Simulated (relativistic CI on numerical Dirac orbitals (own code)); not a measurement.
# Ts⁺: one ion under different settings

How much do the settings matter for Ts⁺? One ion, several inputs.

Method: Dirac-Coulomb-Breit CI, KLI orbitals optimised for each configuration, model QED (radiative potential, 1s self-energy scaled to tabulated hydrogen-like ionisation energies), numerical settings as typed. Code: relativistic CI on numerical Dirac orbitals (own code) version 3.

## Step 1: The system

- ion: Ts⁺ (Ts II)
- nuclear charge: 117
- electrons: 116
- isotope: A = 294

## Step 2: A try

Settings of the run:

```ini
atom Ts  Z=117  charge=1  electrons=116
nucleus A=294  rms_radius_fm=6.1289
hamiltonian dirac-coulomb  breit=on  qed=on  c_scale=1
orbitals kli  potential=per-configuration
slater_scale 1
correlation none
mixing on
grid step=0.0125 r_max=196.9
scf mixing=0.4 start=green max_iterations=4 tolerance=2e-08 node_fill=0.05
configurations
  [Rn] 5f14 6d10 7s2 7p4
  [Rn] 5f14 6d10 7s2 7p3 7d
  [Rn] 5f14 6d10 7s2 7p3 8s
  [Rn] 5f14 6d10 7s2 7p2 7d2
  [Rn] 5f14 6d10 7s 7p5
end
```

Run with:

```
python run_levels.py task.json out
```

One command runs all members of the session, one after another, from task.json.

Results of the run (chosen fields of its result record, rounded):

```text
{
  "status": "not_converged",
  "warnings": ["SCF of 1s2 2s2 2p6 3s2 3p6 3d10 4s2 4p6 4d10 4f14 5s2 5p6 5d10 5f14 6s2 6p6 6d10 7s2 7p4 did not converge"],
  "scf_steps of the first configuration [iteration, E_Ha, residual, outer_eigenvalue_Ha]": [
    [1, -53439.80594, 3.39, -0.839],
    [2, -53483.50707, 1.63, -0.5515],
    [3, -53490.49883, 0.632, -0.5245],
    [4, -53491.79615, 0.0578, -0.5536]
  ]
}
```

Wall time 0.084 s (1 thread, shared host).

Cause: the run ended without a result. The SCF ran into its iteration limit before the residual met the tolerance. The input had iteration limit 4. The cure is to restore the usual settings of the SCF.

## Step 3: The mended input

Settings: those of step 2 with these lines changed.

```diff
@@ -8,3 +8,3 @@
 grid step=0.0125 r_max=196.9
-scf mixing=0.4 start=green max_iterations=4 tolerance=2e-08 node_fill=0.05
+scf mixing=0.4 start=green max_iterations=150 tolerance=2e-08 node_fill=0.05
 configurations
```

Results of the run:

```text
{
  "status": "converged",
  "levels [i, E_cm, J2, conf, term, w_term, w_jj]": [
    [0, 0, 4, "7s2 7p4", "3P", 0.7093, 0.9926],
    [1, 10552.82, 0, "7s2 7p4", "1S", 0.6003, 0.9846],
    [2, 43189.568, 4, "7s2 7p3 8s", "3P*", 0.4507, 0.9874],
    [3, 46765.765, 2, "7s2 7p3 8s", "1P*", 0.2716, 0.9142],
    [4, 62206.957, 4, "7s2 7p3 7d", "3D*", 0.3517, 0.8038],
    [5, 63790.369, 8, "7s2 7p3 7d", "3F*", 0.4716, 0.9913],
    [6, 64123.375, 6, "7s2 7p3 7d", "3F*", 0.2722, 0.703],
    [7, 65755.537, 2, "7s2 7p3 7d", "3P*", 0.3167, 0.942],
    [8, 65848.169, 0, "7s2 7p3 7d", "3P*", 0.5777, 0.9867],
    [9, 67032.637, 4, "7s2 7p3 7d", "3P*", 0.3208, 0.7973],
    [10, 71874.148, 2, "7s2 7p4", "3P", 0.9897, 0.9897],
    [11, 73589.292, 6, "7s2 7p3 7d", "3D*", 0.3843, 0.7033],
    [12, 76737.629, 2, "7s2 7p3 7d", "3D*", 0.4269, 0.869],
    [13, 77333.502, 4, "7s2 7p4", "1D", 0.7056, 0.9871],
    "... 16 more rows left out ..."
  ],
  "total_energy [Ha]": -53330.10734,
  "n_levels_all": 168,
  "overlap": 3.89413e-11,
  "scf_iterations": [12, 13, 12, 12, 12],
  "orbital_energies [Ha]": {"1s": -7936.52, "2s": -1649.37, "2p1/2": -1615.7, "2p3/2": -1101.61, "3s": -447.236, "3p1/2": -428.995, "3p3/2": -303.78, "3d3/2": -273.567, "3d5/2": -253.504, "4s": -131.372, "4p1/2": -122.026, "4p3/2": -85.7714, "4d3/2": -70.9408, "4d5/2": -65.3917, "4f5/2": -46.044, "4f7/2": -44.3893, "5s": -36.082, "5p1/2": -31.748, "5p3/2": -21.1076, "5d3/2": -14.714, "5d5/2": -13.263, "5f5/2": -5.61468, "5f7/2": -5.28324, "6s": -7.83814, "6p1/2": -6.16057, "6p3/2": -3.67104, "6d3/2": -1.65837, "6d5/2": -1.43159, "7s": -1.28395, "7p1/2": -0.855602, "7p3/2": -0.544191},
  "configurations [conf, odd, states, E_av_Ha, breit_Ha, qed_Ha]": [
    ["7s2 7p4", 0, 15, -53491.81382, 95.48, 66.47],
    ["7s2 7p3 7d", 1, 200, -53491.38815, 95.48, 66.47],
    ["7s2 7p3 8s", 1, 40, -53491.4889, 95.48, 66.47],
    ["7s2 7p2 7d2", 0, 675, -53490.90195, 95.47, 66.47],
    ["7s 7p5", 1, 12, -53491.09007, 95.48, 66.47]
  ],
  "scf_steps of the first configuration [iteration, E_Ha, residual, outer_eigenvalue_Ha]": [
    [1, -53439.80594, 3.39, -0.839],
    [2, -53483.50707, 1.63, -0.5515],
    [3, -53490.49883, 0.632, -0.5245],
    [4, -53491.79615, 0.0578, -0.5536],
    [5, -53491.79838, 0.0284, -0.5393],
    [6, -53491.81076, 0.0111, -0.5416],
    [7, -53491.81421, 0.0024, -0.5448],
    [8, -53491.81375, 0.000259, -0.5441],
    [9, -53491.8138, 0.000128, -0.5442],
    [10, -53491.81382, 3.55e-07, -0.5442],
    [11, -53491.81382, 2.66e-07, -0.5442],
    [12, -53491.81382, 5.02e-09, -0.5442]
  ]
}
```

Wall time 1.5 s (1 thread, shared host).

## Step 4: QED terms off

Settings: those of step 3 with these lines changed.

```diff
@@ -2,3 +2,3 @@
 nucleus A=294  rms_radius_fm=6.1289
-hamiltonian dirac-coulomb  breit=on  qed=on  c_scale=1
+hamiltonian dirac-coulomb  breit=on  qed=off  c_scale=1
 orbitals kli  potential=per-configuration
```

Results of the run:

```text
{
  "status": "converged",
  "levels [i, E_cm, J2, conf, term, w_term]": [
    [0, 0, 4, "7s2 7p4", "3P", 0.7093],
    [1, 10553.559, 0, "7s2 7p4", "1S", 0.6004],
    [2, 43086.593, 4, "7s2 7p3 8s", "3P*", 0.4508],
    [3, 46671.404, 2, "7s2 7p3 8s", "1P*", 0.2718],
    [4, 62217.75, 4, "7s2 7p3 7d", "3D*", 0.3517],
    [5, 63799.169, 8, "7s2 7p3 7d", "3F*", 0.4716],
    [6, 64134.585, 6, "7s2 7p3 7d", "3F*", 0.2722],
    [7, 65769.152, 2, "7s2 7p3 7d", "3P*", 0.3167],
    "... 22 more rows left out ..."
  ],
  "total_energy [Ha]": -53396.57917,
  "n_levels_all": 168,
  "overlap": 3.89413e-11,
  "scf_iterations": [12, 13, 12, 12, 12],
  "orbital_energies [Ha]": {"1s": -7936.52, "2s": -1649.37, "2p1/2": -1615.7, "2p3/2": -1101.61, "3s": -447.236, "3p1/2": -428.995, "3p3/2": -303.78, "3d3/2": -273.567, "3d5/2": -253.504, "4s": -131.372, "4p1/2": -122.026, "4p3/2": -85.7714, "4d3/2": -70.9408, "4d5/2": -65.3917, "4f5/2": -46.044, "4f7/2": -44.3893, "5s": -36.082, "5p1/2": -31.748, "5p3/2": -21.1076, "5d3/2": -14.714, "5d5/2": -13.263, "5f5/2": -5.61468, "5f7/2": -5.28324, "6s": -7.83814, "6p1/2": -6.16057, "6p3/2": -3.67104, "6d3/2": -1.65837, "6d5/2": -1.43159, "7s": -1.28395, "7p1/2": -0.855602, "7p3/2": -0.544191},
  "configurations [conf, odd, states, E_av_Ha, breit_Ha, qed_Ha]": [
    ["7s2 7p4", 0, 15, -53491.81382, 95.48, 0],
    ["7s2 7p3 7d", 1, 200, -53491.38815, 95.48, 0],
    ["7s2 7p3 8s", 1, 40, -53491.4889, 95.48, 0],
    ["7s2 7p2 7d2", 0, 675, -53490.90195, 95.47, 0],
    ["7s 7p5", 1, 12, -53491.09007, 95.48, 0]
  ],
  "scf_steps of the first configuration [iteration, E_Ha, residual, outer_eigenvalue_Ha]": [
    [1, -53439.80594, 3.39, -0.839],
    [2, -53483.50707, 1.63, -0.5515],
    [3, -53490.49883, 0.632, -0.5245],
    [4, -53491.79615, 0.0578, -0.5536],
    [5, -53491.79838, 0.0284, -0.5393],
    [6, -53491.81076, 0.0111, -0.5416],
    [7, -53491.81421, 0.0024, -0.5448],
    [8, -53491.81375, 0.000259, -0.5441],
    [9, -53491.8138, 0.000128, -0.5442],
    [10, -53491.81382, 3.55e-07, -0.5442],
    [11, -53491.81382, 2.66e-07, -0.5442],
    [12, -53491.81382, 5.02e-09, -0.5442]
  ]
}
```

Wall time 1.5 s (1 thread, shared host).

## Step 5: Start potential thomas-fermi, grid step 0.008, iteration limit 30

Settings of the run:

```ini
atom Ts  Z=117  charge=1  electrons=116
nucleus A=294  rms_radius_fm=6.1289
hamiltonian dirac-coulomb  breit=on  qed=on  c_scale=1
orbitals kli  potential=per-configuration
slater_scale 1
correlation none
mixing on
grid step=0.008 r_max=196.9
scf mixing=0.4 start=thomas-fermi max_iterations=30 tolerance=2e-08 node_fill=0.05
configurations
  [Rn] 5f14 6d10 7s2 7p4
  [Rn] 5f14 6d10 7s2 7p3 7d
  [Rn] 5f14 6d10 7s2 7p3 8s
  [Rn] 5f14 6d10 7s2 7p2 7d2
  [Rn] 5f14 6d10 7s 7p5
end
```

Results of the run:

```text
{
  "status": "converged",
  "levels [i, E_cm, J2, conf, term, w_term]": [
    [0, 0, 4, "7s2 7p4", "3P", 0.7093],
    [1, 10552.821, 0, "7s2 7p4", "1S", 0.6003],
    [2, 43189.585, 4, "7s2 7p3 8s", "3P*", 0.4507],
    [3, 46765.782, 2, "7s2 7p3 8s", "1P*", 0.2716],
    [4, 62206.971, 4, "7s2 7p3 7d", "3D*", 0.3517],
    [5, 63790.383, 8, "7s2 7p3 7d", "3F*", 0.4716],
    [6, 64123.389, 6, "7s2 7p3 7d", "3F*", 0.2722],
    [7, 65755.551, 2, "7s2 7p3 7d", "3P*", 0.3167],
    "... 22 more rows left out ..."
  ],
  "total_energy [Ha]": -53330.107615,
  "n_levels_all": 168,
  "overlap": 3.92004e-11,
  "scf_iterations": [11, 13, 12, 12, 12],
  "orbital_energies [Ha]": {"1s": -7936.52, "2s": -1649.37, "2p1/2": -1615.7, "2p3/2": -1101.61, "3s": -447.236, "3p1/2": -428.995, "3p3/2": -303.78, "3d3/2": -273.567, "3d5/2": -253.504, "4s": -131.372, "4p1/2": -122.026, "4p3/2": -85.7714, "4d3/2": -70.9408, "4d5/2": -65.3917, "4f5/2": -46.044, "4f7/2": -44.3893, "5s": -36.082, "5p1/2": -31.748, "5p3/2": -21.1076, "5d3/2": -14.714, "5d5/2": -13.263, "5f5/2": -5.61468, "5f7/2": -5.28324, "6s": -7.83814, "6p1/2": -6.16057, "6p3/2": -3.67104, "6d3/2": -1.65837, "6d5/2": -1.43159, "7s": -1.28395, "7p1/2": -0.855602, "7p3/2": -0.544192},
  "configurations [conf, odd, states, E_av_Ha, breit_Ha, qed_Ha]": [
    ["7s2 7p4", 0, 15, -53491.81416, 95.48, 66.47],
    ["7s2 7p3 7d", 1, 200, -53491.38849, 95.48, 66.47],
    ["7s2 7p3 8s", 1, 40, -53491.48924, 95.48, 66.47],
    ["7s2 7p2 7d2", 0, 675, -53490.90229, 95.47, 66.47],
    ["7s 7p5", 1, 12, -53491.09041, 95.48, 66.47]
  ],
  "scf_steps of the first configuration [iteration, E_Ha, residual, outer_eigenvalue_Ha]": [
    [1, -53479.58383, 1.8, -0.351],
    [2, -53488.78993, 0.964, -0.4732],
    [3, -53491.63511, 0.226, -0.5458],
    [4, -53491.80153, 0.0277, -0.5502],
    [5, -53491.81234, 0.00749, -0.5448],
    [6, -53491.81367, 0.00135, -0.5441],
    [7, -53491.81413, 0.000333, -0.5444],
    [8, -53491.81416, 4.07e-05, -0.5442],
    [9, -53491.81416, 1.89e-05, -0.5442],
    [10, -53491.81416, 6.16e-07, -0.5442],
    [11, -53491.81416, 1.74e-08, -0.5442]
  ]
}
```

Wall time 2.5 s (1 thread, shared host).

(Part 1 of 2 ends here.)
